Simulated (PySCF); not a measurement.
**C2H6NSi (SMILES [N]=CC[SiH3]) at CASSCF(7,7)/cc-pVDZ**

What is the vertical doublet–quartet gap of C2H6NSi at CASSCF(7,7)/cc-pVDZ? 

Program for the calculation: PySCF 2.14.0.

2 further runs of the same task are left out: 2 set aside as unsound or not needed.

### 1 The system as given

C2H6NSi has 10 atoms, charge 0, and is taken as a doublet. As SMILES, `[N]=CC[SiH3]`. The coordinates come from a GFN2-xTB relaxation.

Bond lengths: N1–C2 1.220 Å, C2–C3 1.502 Å, C3–Si4 1.914 Å, C2–H5 1.101 Å, C3–H6 1.090 Å, C3–H7 1.089 Å, Si4–H8 1.459 Å, Si4–H9 1.465 Å, Si4–H10 1.463 Å. Some angles: N1–C2–C3 127.6°, C2–C3–Si4 109.7°, N1–C2–H5 120.5°, C3–C2–H5 112.0°, C2–C3–H6 109.0°, C2–C3–H7 108.9°, Si4–C3–H6 110.2°, Si4–C3–H7 110.4°, C3–Si4–H8 109.3°, C3–Si4–H9 108.1°.

### 2 A single-point energy at CASSCF(7,7)/cc-pVDZ

Input file run.py:

```python
# [N]=CC[SiH3]
import numpy
from pyscf import gto, scf, mp, mcscf

mol = gto.M(
    atom='''
N     -2.110238     0.908354    -4.034679
C     -1.254721     1.595496    -2.006284
C      1.087254     0.653543    -0.707457
Si     0.178693    -1.649712     1.928711
H     -2.238532     3.045558    -0.883296
H      2.113130     2.259810     0.073246
H      2.287778    -0.281758    -2.093495
H     -1.116809    -3.821744     0.831990
H     -1.473722    -0.317531     3.706225
H      2.527206    -2.392015     3.185039
''',
    unit='bohr',
    max_memory=1860,
    charge=0,
    spin=1,
    verbose=3,
    basis='cc-pvdz',
)

mf = mol.ROHF()
mf.conv_tol = 1e-10
mf.kernel()
if not mf.converged:
    mf = mf.newton().run(mf.mo_coeff, mf.mo_occ)

pt = mp.MP2(scf.addons.convert_to_uhf(mf)).run()
noons, natorbs = mcscf.addons.make_natural_orbitals(pt)
print('natural occupations', numpy.round(noons[:40], 4))
cas = mcscf.CASSCF(mf, 7, 7)
cas.fix_spin_(ss=0.75)
cas.natorb = True
cas.kernel(natorbs)
etot = cas.e_tot
print(f'total energy: {etot:.8f} hartree')
```

The run is started by

```console
$ OMP_NUM_THREADS=1 python run.py
```

Standard output:

```text
converged SCF energy = -422.564345830356
E(UMP2) = -423.080761380103  E_corr = -0.516415549746885
E(SCS-UMP2) = -423.082377017936  E_corr = -0.518031187580351
natural occupations [2.     1.9999 1.9998 1.9998 1.9998 1.9996 1.9996 1.9996 1.9851 1.9817
 1.9778 1.9733 1.973  1.9719 1.9665 1.9649 1.9599 1.9555 1.9388 0.9938
 0.0507 0.0238 0.0214 0.0208 0.0174 0.0167 0.0145 0.0137 0.0135 0.0123
 0.0104 0.0095 0.009  0.009  0.0083 0.0082 0.0076 0.007  0.0063 0.0062]
CASSCF energy = -422.632600611457
CASCI E = -422.632600611457  E(CI) = -11.5344200582364  S^2 = 0.7500000
total energy: -422.63260061 hartree
```

Run time: 15 s. Hardware: 1 thread of Arm Neoverse V1, shared host; peak memory 0.32 GiB.

### 3 The quartet

Input file run.py:

```python
import numpy
from pyscf import gto, scf, mp, mcscf

mol = gto.Mole()
mol.atom = '''
N     -1.116690     0.480680    -2.135060
C     -0.663970     0.844300    -1.061680
C      0.575350     0.345840    -0.374370
Si     0.094560    -0.872990     1.020630
H     -1.184580     1.611640    -0.467420
H      1.118220     1.195840     0.038760
H      1.210640    -0.149100    -1.107830
H     -0.590990    -2.022380     0.440270
H     -0.779860    -0.168030     1.961250
H      1.337340    -1.265800     1.685450
'''
mol.max_memory = 1860
mol.verbose = 3
mol.basis = 'cc-pvdz'
mol.spin = 3
mol.charge = 0
mol.build()

hf = scf.ROHF(mol)
hf.conv_tol = 1e-10
hf.kernel()
if not hf.converged:
    hf = hf.newton().run(hf.mo_coeff, hf.mo_occ)

pt = mp.MP2(scf.addons.convert_to_uhf(hf)).run()
noons, natorbs = mcscf.addons.make_natural_orbitals(pt)
print('natural occupations', numpy.round(noons[:40], 4))
cas = mcscf.CASSCF(hf, 7, 7)
cas.fix_spin_(ss=3.75)
cas.natorb = True
cas.kernel(natorbs)
etot = cas.e_tot
print('Final energy', etot)
```

The run is started by

```console
$ OMP_NUM_THREADS=1 python run.py
```

Standard output:

```text
converged SCF energy = -422.400236537998
E(UMP2) = -422.867138815079  E_corr = -0.466902277081335
E(SCS-UMP2) = -422.868596099972  E_corr = -0.468359561973774
natural occupations [2.     1.9999 1.9998 1.9998 1.9998 1.9996 1.9996 1.9996 1.9847 1.982
 1.9784 1.9754 1.9732 1.973  1.9703 1.9661 1.9607 1.957  0.9966 0.9956
 0.9899 0.0224 0.0211 0.0179 0.0158 0.0151 0.0144 0.0137 0.0133 0.0123
 0.0092 0.009  0.0088 0.0085 0.0081 0.0078 0.0067 0.0063 0.0061 0.0058]
CASSCF energy = -422.434646688243
CASCI E = -422.434646688243  E(CI) = -11.3574936730650  S^2 = 3.7500000
Final energy -422.43464668824316
```

It took 27 s on 1 thread of Arm Neoverse V1, shared host; peak memory 0.31 GiB.

### 4 Outcome

Level: CASSCF(7,7)/cc-pVDZ.

| quantity | value |
| --- | --- |
| doublet: total energy | -422.63260 Eh |
| doublet: dipole moment (Hartree–Fock density) | 2.74 D |
| quartet: total energy | -422.43465 Eh |
| quartet: dipole moment (Hartree–Fock density) | 1.72 D |
| vertical energy of the quartet above the doublet | 5.387 eV |

In words: At this shape the quartet lies 5.39 eV (124 kcal/mol) above the doublet. Mulliken charges (doublet) of the mean-field density run from -0.25 on C3 to +0.55 on Si4; they depend strongly on the basis. Mulliken charges (quartet) of the mean-field density run from -0.23 on C3 to +0.55 on Si4; they depend strongly on the basis.
